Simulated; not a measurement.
**La2SiF2: what a guessed cell relaxes into**

Aim: relax a trial structure of La2SiF2 and see where it ends.

Program: an electronic-structure code. Level of theory: DFT PBE, scalar-relativistic, plane waves, PAW. These are calculated values, not measurements.

## 1. The system as given

It takes space group I4/mmm (No. 139, tetragonal). Conventional cell: a = 3.591 Å, b = 3.591 Å, c = 13.995 Å, α = 90.00°, β = 90.00°, γ = 90.00°. La (site symmetry 4mm) is surrounded by 5 F at 2.48 to 2.57 Å. Si (site symmetry 4/mmm) has 2 F at 2.07 Å as nearest neighbours. Around F (site symmetry 4mm) lie 1 Si at 2.07 Å and 5 La at 2.48 to 2.57 Å.

As a file:

```
CELL_PARAMETERS angstrom
-1.79564 1.79564 6.99736
1.79564 -1.79564 6.99736
1.79564 1.79564 -6.99736
ATOMIC_POSITIONS crystal
La 0.32500 0.32500 0.00000
La 0.67500 0.67500 0.00000
Si 0.00000 0.00000 0.00000
F 0.14800 0.14800 0.00000
F 0.85200 0.85200 0.00000
```

The cell is invented: species swapped into a database cell of Na2HgO2 (I4/mmm, No. 139), with La on the Na sites, Si on the Hg sites and F on the O sites. The dimensions are guesses.

## 2. A first look at the guess

Input file input.yaml:

```yaml
crystal:
  lattice:
    - [-1.79563923, 1.79563923, 6.99736343]
    - [1.79563923, -1.79563923, 6.99736343]
    - [1.79563923, 1.79563923, -6.99736343]
  atoms:
    - { symbol: La, position: [0.32499999, 0.32499999, 0.0] }
    - { symbol: La, position: [0.67500001, 0.67500001, 0.0] }
    - { symbol: Si, position: [0.0, 0.0, 0.0] }
    - { symbol: F, position: [0.148, 0.148, 0.0] }
    - { symbol: F, position: [0.852, 0.852, 0.0] }
basis:
  ecutwfc: 420
kpoints:
  mp_grid: { grid: [6, 6, 6] }
hamiltonian:
  xc: pbe
scf:
  occupations: { method: gaussian, width: 0.1 }
  lower_state_search: "off"
output:
  forces: true
  stress: true
  eigenvalues: true
```

Command:

```console
dft run input.yaml --threads 1 --pin off --max-ram 2560MiB --backend cpu --events-out ev --progress --plain --runs-dir out
```

Log, shortened:

```text
[...]
SCF converged after 9 iterations
Free energy (F): -14753.546424 eV
[...]
E sigma→0 (E₀):  -14753.537365 eV
Entropy (-TS):   -0.018119 eV (-3.624 meV/atom)
Fermi energy:    13.174969 eV
[...]
--- Forces (eV/Å), atoms counted from 1 ---
  atom   1  La     0.00000000    -0.00000000     3.21851876
  atom   2  La     0.00000000    -0.00000000    -3.21851876
  atom   3  Si    -0.00000000    -0.00000000     0.00000000
  atom   4  F      0.00000000     0.00000000     0.79574173
  atom   5  F     -0.00000000    -0.00000000    -0.79574173
[...]
--- Stress (GPa, compression-positive) ---
       11.124361       0.000000      -0.000000
        0.000000      11.124361       0.000000
       -0.000000       0.000000      17.082934
  P = ⅓ Tr σ = 13.1106 GPa (131.106 kbar)
--- Band table (eV; the first three rows and the last of 30) ---
  k-point 0: bands = ["-20.4959", "-19.8203", "-14.4729", "-14.1870", "-4.8278", "-4.1092", "-4.1092", "-3.1648", "-3.1648", "-3.0289", "3.0301", "3.0559", "4.4402", "4.4402", "4.7665", "4.7665", "6.7557", "10.1520", "12.6567", "13.7533", "13.8958", "14.1160", "14.1160", "14.1979", "14.1979"]
[...]
```

Wall time 4 s (1 thread of Arm Neoverse V2, shared host); peak memory 0.37 GiB.

From the probe: pressure 13.1 GPa, largest force 3.22 eV/Å, gap on this mesh none (metal). A cheap, loose relaxation comes first.

## 3. Rough relaxation on the coarse mesh

Edit input.yaml of step 2 so:

```diff
@@ -24 +24,6 @@
   eigenvalues: true
+relax:
+  adjacent_minimum: "off"
+  f_tol: 0.04
+  max_steps: 70
+  cell: { stress_tol: 0.4 }
```

Command:

```console
dft run input.yaml --threads 1 --pin off --max-ram 2560MiB --backend cpu --events-out ev --progress --plain --runs-dir out
```

Log:

```text
Warning: RAYON_NUM_THREADS=1 ignored (pool sized by the plan → 1); use --threads N
basis.fft_grid_basis auto: the FFT boxes are laid along the combinations [[1, 0, 1], [0, 1, 1], [0, 0, 1]] of the cell's own vectors, 3.591, 3.591 and 7.444 Å long. The dense box has 25×25×50 points. Along the cell's own vectors, as sized, it would have 50×50×50, 4.00 times as many. Of the 16 symmetry operations that the crystal satisfies within crystal.symmetry.tolerance (time reversal apart; of a slab, those that keep its plane) the dense box along the cell's own vectors carries 16, and the one as laid loses 12 of those. basis.fft_grid_basis: typed keeps the cell's own vectors: state it where this run's energies or levels are differenced outside the engine with another run's, or held beside a run that keeps those vectors.
Engine: dft, aarch64-unknown-linux-gnu
Pseudopotentials: kind: paw
Pseudopotential: La, paw, valence charge 11, recommended cutoff 420 eV (normal), La.paw
Pseudopotential: Si, paw, valence charge 4, recommended cutoff 420 eV (normal), Si.paw
Pseudopotential: F, paw, valence charge 7, recommended cutoff 420 eV (normal), F.paw
Functional definition: PBE
  parameter kappa = 0.804
  parameter beta = 0.06672455060314922
  exchange = pbe_x(kappa = kappa, mu = beta*pi^2/3)
  correlation = pbe_c(beta = beta)
Crystal: 5 atoms, lattice volume = 90.247 Å³
Basis set: ecut = 420 eV, 1723 PW (Γ), FFT grids on a1+a3, a2+a3, a3, exchange–correlation on 50×50×100 points (8 copies of the dense FFT grid, shifted against one another)
Bands: 25, of which v1, the nominal top of the filled ones, is band 20 counted from 1 (19 counted from 0)
Symmetry: 16 space group operations
Space group: I4/mmm (ITA 139), of the structure as read, at distance tolerance 4.5e-5 Å
k-points: 30 of 216
Non-local potential: La, projectors of the file, l = 0: 3, l = 1: 2, l = 2: 2, l = 3: 3
Non-local potential: Si, projectors of the file, l = 0: 2, l = 1: 2, l = 2: 2
Non-local potential: F, projectors of the file, l = 0: 2, l = 1: 2, l = 2: 1
PAW form: soft (Blöchl's): semilocal exchange-correlation on the pseudo side does not see the compensation charge
PAW one-centre angular grid: La, 590 points (default); XC on 64 Gauss nodes
PAW one-centre angular grid: Si, 110 points (default); XC on 64 Gauss nodes
PAW one-centre angular grid: F, 110 points (default); XC on 64 Gauss nodes
Initial density: superposition of atomic densities (neutral atoms: chi_scale 0, normalization atom), corrected by the library's trained network
Initial wavefunctions: pseudopotential atomic-orbital guess
Functional: x = pbe(κ = 0.804, μ = 0.2195149727645171), c = pbe(β = 0.06672455060314922)
SCF iter   1: F=—  HF=-14753.579090 eV  |F-HF|=—  |Δ(HF+E_count)|=         —  Δρ=1.05e-2  dr2=3.31e-1  ethr=1.77e-3  ⟨swp⟩=5.8  Hψ=3638  notcnv=0
preconditioner: auto → Kerker (q_TF=auto, 2.382 Å⁻¹)  [metal: Δε(μ)=0.066 eV  Ē_g=11.523 eV  σ=0.100 eV  W_gap=0.35  n_scr=20 (ndim 8)  ℏωp=22.1 eV  f_vac=0.000  D(μ)=3.39/eV (n_scr^D=24)]
SCF iter   2: F=—  HF=-14753.549062 eV  |F-HF|=—  |Δ(HF+E_count)|=   3.00e-2  Δρ=5.34e-3  dr2=5.15e-2  ethr=8.26e-4  ⟨swp⟩=3.0  Hψ=1237  notcnv=0  defer=11
SCF iter   3: F=—  HF=-14753.546309 eV  |F-HF|=—  |Δ(HF+E_count)|=   2.75e-3  Δρ=1.95e-3  dr2=3.83e-3  ethr=1.29e-4  ⟨swp⟩=2.1  Hψ=947  notcnv=0  defer=11
SCF iter   4: F=—  HF=-14753.546524 eV  |F-HF|=—  |Δ(HF+E_count)|=   2.15e-4  Δρ=1.30e-3  dr2=1.18e-3  ethr=9.59e-6  ⟨swp⟩=2.0  Hψ=1290  notcnv=0  defer=11
SCF iter   5: F=—  HF=-14753.546317 eV  |F-HF|=—  |Δ(HF+E_count)|=   2.07e-4  Δρ=3.39e-4  dr2=1.26e-4  ethr=2.94e-6  ⟨swp⟩=2.0  Hψ=1220  notcnv=0  defer=11
SCF iter   6: F=—  HF=-14753.546307 eV  |F-HF|=—  |Δ(HF+E_count)|=   1.05e-5  Δρ=7.67e-5  dr2=9.61e-6  ethr=3.14e-7  ⟨swp⟩=2.7  Hψ=1301  notcnv=0  defer=11
SCF iter   7: F=—  HF=-14753.546424 eV  |F-HF|=—  |Δ(HF+E_count)|=   1.18e-4  Δρ=2.76e-5  dr2=1.27e-6  ethr=2.40e-8  ⟨swp⟩=2.1  Hψ=1320  notcnv=0  defer=11
SCF iter   8: F=—  HF=-14753.546424 eV  |F-HF|=—  |Δ(HF+E_count)|=   2.59e-8  Δρ=9.01e-6  dr2=1.42e-7  ethr=3.18e-9  ⟨swp⟩=2.6  Hψ=1203  notcnv=0  defer=11
SCF iter   9: F=-14753.546424 eV  HF=-14753.546424 eV  |F-HF|=1.93e-10  |Δ(HF+E_count)|=   4.93e-9  Δρ=2.00e-6  dr2=5.08e-9  ethr=2.50e-10  ⟨swp⟩=9.8  Hψ=3711  notcnv=0
SCF 1 converged in 9 iterations: F = -14753.546424 eV  dr2 = 5.08e-9
relax step   1: F+E_penalty+E_count = -14753.54642446 eV  Δ(F+E_penalty+E_count) = +0.000e0 eV  max|allowed force component| = 3.219e0 eV/Å  Δτ_max = 0.0000 Å  P = +13.111 GPa  Ω = 90.247 Å³  (9 SCF iters, dr2 threshold 1.00e-7 eV, accepted)
Crystal: 5 atoms, lattice volume = 95.277 Å³
Basis set: ecut = 420 eV, 1883 PW (Γ), FFT grids on a1+a3, a2+a3, a3, exchange–correlation on 50×50×100 points (8 copies of the dense FFT grid, shifted against one another)
Initial density: handed on by an earlier stage of this run
Initial wavefunctions: those handed on with the density
SCF iter   1: F=—  HF=-14756.468668 eV  |F-HF|=—  |Δ(HF+E_count)|=         —  Δρ=4.19e-2  dr2=1.37e1  ethr=3.10e-3  ⟨swp⟩=10.9  Hψ=4863  notcnv=0
preconditioner: auto → Kerker (q_TF=auto, 2.361 Å⁻¹)  [metal: Δε(μ)=0.001 eV  Ē_g=11.420 eV  σ=0.100 eV  W_gap=0.01  n_scr=20 (ndim 8)  ℏωp=21.5 eV  f_vac=0.000  D(μ)=4.69/eV (n_scr^D=42)]
SCF iter   2: F=—  HF=-14755.166201 eV  |F-HF|=—  |Δ(HF+E_count)|=    1.30e0  Δρ=2.10e-2  dr2=3.47e0  ethr=3.10e-3  ⟨swp⟩=5.2  Hψ=1790  notcnv=0  defer=9
SCF iter   3: F=—  HF=-14754.697531 eV  |F-HF|=—  |Δ(HF+E_count)|=   4.69e-1  Δρ=1.28e-2  dr2=2.62e-1  ethr=3.10e-3  ⟨swp⟩=4.7  Hψ=1657  notcnv=0  defer=9
SCF iter   4: F=—  HF=-14754.657503 eV  |F-HF|=—  |Δ(HF+E_count)|=   4.00e-2  Δρ=4.38e-3  dr2=2.21e-2  ethr=6.55e-4  ⟨swp⟩=3.9  Hψ=1572  notcnv=0  defer=7
SCF iter   5: F=—  HF=-14754.653859 eV  |F-HF|=—  |Δ(HF+E_count)|=   3.64e-3  Δρ=1.45e-3  dr2=2.46e-3  ethr=5.52e-5  ⟨swp⟩=2.3  Hψ=1423  notcnv=0  defer=8
SCF iter   6: F=—  HF=-14754.653665 eV  |F-HF|=—  |Δ(HF+E_count)|=   1.93e-4  Δρ=3.35e-4  dr2=3.47e-4  ethr=6.16e-6  ⟨swp⟩=2.4  Hψ=1254  notcnv=0  defer=8
SCF iter   7: F=—  HF=-14754.653720 eV  |F-HF|=—  |Δ(HF+E_count)|=   5.52e-5  Δρ=1.29e-4  dr2=3.02e-5  ethr=8.68e-7  ⟨swp⟩=2.2  Hψ=1128  notcnv=0  defer=8
SCF iter   8: F=—  HF=-14754.653716 eV  |F-HF|=—  |Δ(HF+E_count)|=   3.98e-6  Δρ=3.27e-5  dr2=1.46e-6  ethr=7.55e-8  ⟨swp⟩=2.2  Hψ=1213  notcnv=0  defer=8
SCF iter   9: F=-14754.653716 eV  HF=-14754.653716 eV  |F-HF|=1.69e-10  |Δ(HF+E_count)|=   5.44e-8  Δρ=8.45e-6  dr2=6.66e-8  ethr=1.25e-9  ⟨swp⟩=12.0  Hψ=5317  notcnv=0
SCF 2 converged in 9 iterations: F = -14754.653716 eV  dr2 = 6.66e-8
relax step   2: F+E_penalty+E_count = -14754.65371629 eV  Δ(F+E_penalty+E_count) = -1.107e0 eV  max|allowed force component| = 1.156e0 eV/Å  Δτ_max = 0.1949 Å  P = +4.737 GPa  Ω = 95.277 Å³  energy of the carried Pulay correction = -8.043e-3 eV  (9 SCF iters, dr2 threshold 5.00e-7 eV, accepted)
Crystal: 5 atoms, lattice volume = 98.539 Å³
Basis set: ecut = 420 eV, 1931 PW (Γ), FFT grids on a1+a3, a2+a3, a3, exchange–correlation on 50×50×100 points (8 copies of the dense FFT grid, shifted against one another)
SCF iter   1: F=—  HF=-14756.443477 eV  |F-HF|=—  |Δ(HF+E_count)|=         —  Δρ=3.77e-2  dr2=1.06e1  ethr=3.10e-3  ⟨swp⟩=12.1  Hψ=5078  notcnv=0
preconditioner: auto → Kerker (q_TF=auto, 2.348 Å⁻¹)  [metal: Δε(μ)=0.023 eV  Ē_g=11.110 eV  σ=0.100 eV  W_gap=0.13  n_scr=20 (ndim 8)  ℏωp=21.2 eV  f_vac=0.000  D(μ)=7.56/eV (n_scr^D=80)]
SCF iter   2: F=—  HF=-14755.417898 eV  |F-HF|=—  |Δ(HF+E_count)|=    1.03e0  Δρ=1.87e-2  dr2=2.75e0  ethr=3.10e-3  ⟨swp⟩=5.2  Hψ=1809  notcnv=0  defer=10
SCF iter   3: F=—  HF=-14755.060726 eV  |F-HF|=—  |Δ(HF+E_count)|=   3.57e-1  Δρ=1.24e-2  dr2=1.91e-1  ethr=3.10e-3  ⟨swp⟩=4.9  Hψ=1539  notcnv=0  defer=9
SCF iter   4: F=—  HF=-14755.029387 eV  |F-HF|=—  |Δ(HF+E_count)|=   3.13e-2  Δρ=4.34e-3  dr2=2.51e-2  ethr=4.78e-4  ⟨swp⟩=3.5  Hψ=1692  notcnv=0  defer=8
SCF iter   5: F=—  HF=-14755.025010 eV  |F-HF|=—  |Δ(HF+E_count)|=   4.38e-3  Δρ=1.25e-3  dr2=2.11e-3  ethr=6.27e-5  ⟨swp⟩=2.3  Hψ=1147  notcnv=0  defer=4
SCF iter   6: F=—  HF=-14755.024858 eV  |F-HF|=—  |Δ(HF+E_count)|=   1.51e-4  Δρ=3.13e-4  dr2=1.17e-4  ethr=5.28e-6  ⟨swp⟩=2.1  Hψ=1387  notcnv=0  defer=4
SCF iter   7: F=—  HF=-14755.024906 eV  |F-HF|=—  |Δ(HF+E_count)|=   4.75e-5  Δρ=1.11e-4  dr2=2.41e-5  ethr=2.92e-7  ⟨swp⟩=2.4  Hψ=1359  notcnv=0  defer=6
SCF iter   8: F=—  HF=-14755.024903 eV  |F-HF|=—  |Δ(HF+E_count)|=   3.13e-6  Δρ=3.10e-5  dr2=1.68e-6  ethr=6.03e-8  ⟨swp⟩=2.4  Hψ=1231  notcnv=0  defer=6
SCF iter   9: F=-14755.024902 eV  HF=-14755.024902 eV  |F-HF|=1.77e-8  |Δ(HF+E_count)|=   1.79e-7  Δρ=7.64e-6  dr2=6.72e-8  ethr=1.25e-9  ⟨swp⟩=13.6  Hψ=5763  notcnv=0
SCF 3 converged in 9 iterations: F = -14755.024902 eV  dr2 = 6.72e-8
relax step   3: F+E_penalty+E_count = -14755.02490244 eV  Δ(F+E_penalty+E_count) = -3.712e-1 eV  max|allowed force component| = 6.883e-1 eV/Å  Δτ_max = 0.1270 Å  P = +0.951 GPa  Ω = 98.539 Å³  energy of the carried Pulay correction = -1.303e-2 eV  (9 SCF iters, dr2 threshold 5.00e-7 eV, accepted)
[... from here on, the SCF cycles and remarks between the steps are left out ...]
relax step   4: F+E_penalty+E_count = -14755.38650055 eV  Δ(F+E_penalty+E_count) = -3.616e-1 eV  max|allowed force component| = 1.063e0 eV/Å  Δτ_max = 0.1726 Å  P = +1.016 GPa  Ω = 98.876 Å³  energy of the carried Pulay correction = -1.354e-2 eV  (9 SCF iters, dr2 threshold 5.00e-7 eV, accepted)
relax step   5: F+E_penalty+E_count = -14756.50777906 eV  Δ(F+E_penalty+E_count) = -1.121e0 eV  max|allowed force component| = 2.647e0 eV/Å  Δτ_max = 0.1961 Å  P = +0.443 GPa  Ω = 100.439 Å³  energy of the carried Pulay correction = -1.586e-2 eV  (10 SCF iters, dr2 threshold 5.00e-7 eV, accepted)
relax step   6: F+E_penalty+E_count = -14757.72363959 eV  Δ(F+E_penalty+E_count) = -1.216e0 eV  max|allowed force component| = 1.514e0 eV/Å  Δτ_max = 0.1987 Å  P = -1.434 GPa  Ω = 99.972 Å³  energy of the carried Pulay correction = -1.517e-2 eV  (9 SCF iters, dr2 threshold 5.00e-7 eV, accepted)
relax step   7: F+E_penalty+E_count = -14758.28505840 eV  Δ(F+E_penalty+E_count) = -5.614e-1 eV  max|allowed force component| = 1.978e-1 eV/Å  Δτ_max = 0.1980 Å  P = -0.844 GPa  Ω = 96.697 Å³  energy of the carried Pulay correction = -1.024e-2 eV  (8 SCF iters, dr2 threshold 5.00e-7 eV, accepted)
relax step   8: F+E_penalty+E_count = -14758.30281953 eV  Δ(F+E_penalty+E_count) = -1.776e-2 eV  max|allowed force component| = 5.214e-2 eV/Å  Δτ_max = 0.0326 Å  P = +0.143 GPa  Ω = 95.110 Å³  energy of the carried Pulay correction = -7.783e-3 eV  (7 SCF iters, dr2 threshold 5.00e-7 eV, accepted)
relax step   9: F+E_penalty+E_count = -14758.30270693 eV  Δ(F+E_penalty+E_count) = +1.126e-4 eV  max|allowed force component| = 6.988e-2 eV/Å  Δτ_max = 0.0062 Å  P = -0.112 GPa  Ω = 95.329 Å³  energy of the carried Pulay correction = -8.124e-3 eV  (7 SCF iters, dr2 threshold 1.70e-7 eV, accepted)
relax step  10: F+E_penalty+E_count = -14758.30319672 eV  Δ(F+E_penalty+E_count) = -4.898e-4 eV  max|allowed force component| = 3.125e-3 eV/Å  Δτ_max = 0.0048 Å  P = -0.093 GPa  Ω = 95.285 Å³  energy of the carried Pulay correction = -8.056e-3 eV  (7 SCF iters, dr2 threshold 3.05e-7 eV, accepted)
relax step  11: F+E_penalty+E_count = -14758.33950233 eV  Δ(F+E_penalty+E_count) = -3.631e-2 eV  max|allowed force component| = 1.059e-2 eV/Å  Δτ_max = 0.0000 Å  P = +0.485 GPa  Ω = 95.285 Å³  stress off target by 1.36e0 GPa  SCF on the basis re-selected at this cell (its energy is not comparable with the rows above)  (6 SCF iters)
relax step  12: F+E_penalty+E_count = -14758.34198252 eV  Δ(F+E_penalty+E_count) = -2.480e-3 eV  max|allowed force component| = 1.131e-2 eV/Å  Δτ_max = 0.0031 Å  P = +0.031 GPa  Ω = 95.600 Å³  energy of the carried Pulay correction = -5.264e-4 eV  (7 SCF iters, dr2 threshold 5.00e-7 eV, accepted)
iter 1 solved again at ethr=3.61e-8 eV; its pass at ethr=3.10e-3 eV (dr2=1.45e-5 eV) is discarded
SCF iter   1: F=—  HF=-14758.342603 eV  |F-HF|=—  |Δ(HF+E_count)|=         —  Δρ=4.10e-5  dr2=2.57e-7  ethr=3.61e-8  ⟨swp⟩=6.5  Hψ=6490  notcnv=0
preconditioner: auto → Kerker (q_TF=auto, 2.360 Å⁻¹)  [metal: Δε(μ)=0.037 eV  Ē_g=10.615 eV  σ=0.100 eV  W_gap=0.20  n_scr=20 (ndim 8)  ℏωp=21.5 eV  f_vac=0.000  D(μ)=2.26/eV (n_scr^D=12)]
SCF iter   2: F=—  HF=-14758.342580 eV  |F-HF|=—  |Δ(HF+E_count)|=   2.25e-5  Δρ=1.94e-5  dr2=7.34e-8  ethr=6.41e-10  ⟨swp⟩=2.0  Hψ=1350  notcnv=0
SCF iter   3: F=—  HF=-14758.342580 eV  |F-HF|=—  |Δ(HF+E_count)|=   1.80e-7  Δρ=7.00e-6  dr2=1.27e-8  ethr=1.84e-10  ⟨swp⟩=2.0  Hψ=1149  notcnv=0
SCF iter   4: F=-14758.342580 eV  HF=-14758.342580 eV  |F-HF|=2.67e-10  |Δ(HF+E_count)|=   2.13e-8  Δρ=1.04e-6  dr2=2.13e-9  ethr=8.00e-12  ⟨swp⟩=5.6  Hψ=2832  notcnv=0
SCF 13 converged in 4 iterations: F = -14758.342580 eV  dr2 = 2.13e-9
relax step  13: F+E_penalty+E_count = -14758.34258020 eV  Δ(F+E_penalty+E_count) = -5.977e-4 eV  max|allowed force component| = 1.128e-2 eV/Å  Δτ_max = 0.0000 Å  P = +0.035 GPa  Ω = 95.600 Å³  stress off target by 3.22e-1 GPa  SCF on the basis re-selected at this cell (its energy is not comparable with the rows above)  (4 SCF iters)
basis re-selected at this cell: Δ(F+E_penalty+E_count) = -5.977e-4 eV, ΔP = +0.004 GPa vs the last step (what re-selecting the basis moved, of the pressure what is left beyond the Pulay correction that the steps carried, after the strain that the cell walked since its last selection, with what the two solves' SCF thresholds leave and, on support functions, any second-order correction that the steps lacked; it is no measure of the basis error at this ecutwfc). This SCF's stress stands 3.22e-1 GPa from its target on what of the cell is left free (relax.cell.stress_tol is 4.00e-1 GPa) and its largest allowed force component is 1.13e-2 eV/Å (relax.f_tol is 4.00e-2 eV/Å): within both
SCF converged after 4 iterations
Free energy (F): -14758.342580 eV
Harris-Foulkes:  -14758.342580 eV  (|F-HF|=2.67e-10)
Internal energy: -14758.331305 eV  (E = F + TS)
E sigma→0 (E₀):  -14758.336943 eV
Entropy (-TS):   -0.011275 eV (-2.255 meV/atom)
Fermi energy:    11.754241 eV
--- Per-component energies (eV) ---
  E_band       = -67.700471
  E_kinetic    = 837.715631
  E_local      = -2044.585907  (includes V_loc(G=0)·N_el)
  E_nonlocal   = 365.798228
  E_hartree    = 791.967873
  E_xc         = -494.468629
  E_vxc        = -547.783901  (∫ρ·V_xc dr)
  E_paw        = -11747.628004  (= ΣΔE_a)
  E_vpaw       = -262.784017  (= ΣTr[D̂ρ^β])
  E_aug_tail   = 0.004115  (compensation charges beyond the density's cutoff)
  E_ewald      = -2467.134611
  E_smearing   = -0.011275  (= −TS)
  E_closure    = -0.000000  (closes the sum)
  Σ components = -14758.342580   (vs F -14758.342580, Δ=0.00e0)
--- Forces (eV/Å), atoms counted from 1 ---
  atom   1  La    -0.00000000     0.00000000     0.00060542
  atom   2  La     0.00000000    -0.00000000    -0.00060542
  atom   3  Si     0.00000000     0.00000000     0.00000000
  atom   4  F      0.00000000     0.00000000    -0.01127647
  atom   5  F      0.00000000    -0.00000000     0.01127647
  max |Σ_I F_I| component: 3.47e-18 eV/Å
--- Stress (GPa, compression-positive) ---
       -0.109294       0.000000       0.000000
        0.000000      -0.109294      -0.000000
        0.000000      -0.000000       0.322226
  P = ⅓ Tr σ = 0.0345 GPa (0.345 kbar)
--- Band table (eV; the first three rows and the last of 30) ---
  k-point 0: bands = ["-21.5518", "-21.4903", "-13.5697", "-13.0574", "-5.2410", "-5.1120", "-4.6635", "-4.6635", "-4.6419", "-4.6419", "4.1385", "4.4923", "4.8691", "4.8691", "5.1577", "5.8883", "5.8883", "9.8074", "10.6324", "10.7584", "12.1110", "12.4337", "12.4337", "12.9950", "13.0726"]
  k-point 1: bands = ["-21.4735", "-21.4227", "-13.5177", "-13.1361", "-5.2857", "-5.0498", "-4.9676", "-4.9430", "-4.8898", "-4.8321", "4.5239", "4.6065", "4.6692", "4.8517", "5.4242", "5.4263", "5.8666", "10.2847", "10.6000", "11.5386", "11.8143", "12.2227", "12.6773", "13.0564", "13.0960"]
  k-point 2: bands = ["-21.3198", "-21.2915", "-13.3747", "-13.2467", "-5.5277", "-5.5156", "-5.4864", "-5.4112", "-5.0482", "-4.8730", "4.1584", "4.3225", "5.0451", "5.0665", "5.4649", "5.5186", "5.8396", "9.5412", "10.1309", "10.2831", "12.8056", "13.0610", "13.1018", "13.1104", "13.1808"]
  k-point 29: bands = ["-21.5323", "-21.5101", "-13.5668", "-13.0575", "-5.4472", "-4.8953", "-4.6890", "-4.6890", "-4.6159", "-4.6159", "3.7336", "4.4449", "4.8625", "4.8625", "5.8904", "5.8904", "5.9178", "9.5847", "10.4430", "11.0120", "11.4179", "12.4431", "12.4431", "12.8268", "13.1766"]
--- Relaxed structure (11 steps of the walk, 11 accepted, 2 SCFs on fresh bases) ---
  F+E_penalty+E_count = -14758.34258020 eV   max|allowed force component| = 1.128e-2 eV/Å   (the final SCF, on the basis selected at the relaxed cell)
  cell:  # Å, volume = 95.6001 Å³
    - [-1.756573803560805, 1.756573803560805, 7.745783366463449]
    - [1.756573803560805, -1.756573803560805, 7.745783366463449]
    - [1.756573803560805, 1.756573803560805, -7.745783366463449]
  atoms:
    - { symbol: La, position: [0.3727789458001585, 0.3727789458001585, -1.9164958870022389e-32] }
    - { symbol: La, position: [0.6272210541998416, 0.6272210541998416, -1.8361808067839393e-32] }
    - { symbol: Si, position: [-2.4915057089677156e-18, -2.4915057089676724e-18, 4.301755511857229e-32] }
    - { symbol: F, position: [0.20943497266853506, 0.20943497266853506, -1.57658337897269e-33] }
    - { symbol: F, position: [0.7905650273314646, 0.7905650273314646, -1.369604366070141e-34] }
```

Wall time 63 s (1 thread of Arm Neoverse V2, shared host); peak memory 0.4 GiB.

The steps of the relaxation:

| step | E - E(step 1) (eV/cell) | largest force component (eV/Å) | pressure (GPa) | volume (Å³) |
| --- | --- | --- | --- | --- |
| 1 | 0.0000 | 3.2185 | 13.11 | 90.25 |
| 2 | -1.1073 | 1.1560 | 4.74 | 95.28 |
| 3 | -1.4785 | 0.6883 | 0.95 | 98.54 |
| 4 | -1.8401 | 1.0634 | 1.02 | 98.88 |
| 5 | -2.9614 | 2.6468 | 0.44 | 100.44 |
| 6 | -4.1772 | 1.5137 | -1.43 | 99.97 |
| 7 | -4.7386 | 0.1978 | -0.84 | 96.70 |
| 8 | -4.7564 | 0.0521 | 0.14 | 95.11 |
| 9 | -4.7563 | 0.0699 | -0.11 | 95.33 |
| 10 | -4.7568 | 0.0031 | -0.09 | 95.29 |
| 11 | -4.7931 | 0.0106 | 0.48 | 95.29 |
| 12 | -4.7956 | 0.0113 | 0.03 | 95.60 |
| 13 | -4.7962 | 0.0113 | 0.03 | 95.60 |

Step 1 is the start. Steps 11, 13 each repeat the geometry before them on a plane-wave basis chosen anew, so the energy can jump there without any move.

Lengths and angles in the start's conventional setting:

|  | before | after | change |
| --- | --- | --- | --- |
| a (Å) | 3.591 | 3.513 | -2.2 % |
| b (Å) | 3.591 | 3.513 | -2.2 % |
| c (Å) | 13.995 | 15.492 | +10.7 % |
| volume (Å³/atom) | 18.05 | 19.12 | +5.9 % |
| shortest distance (Å) | 2.071 | 2.530 | +22.2 % |
| space group (0.01 Å) | I4/mmm | I4/mmm | same |

The run keeps the 16 symmetry operations of the start, so it could not have lowered the symmetry.

[end of part 1 of 3]
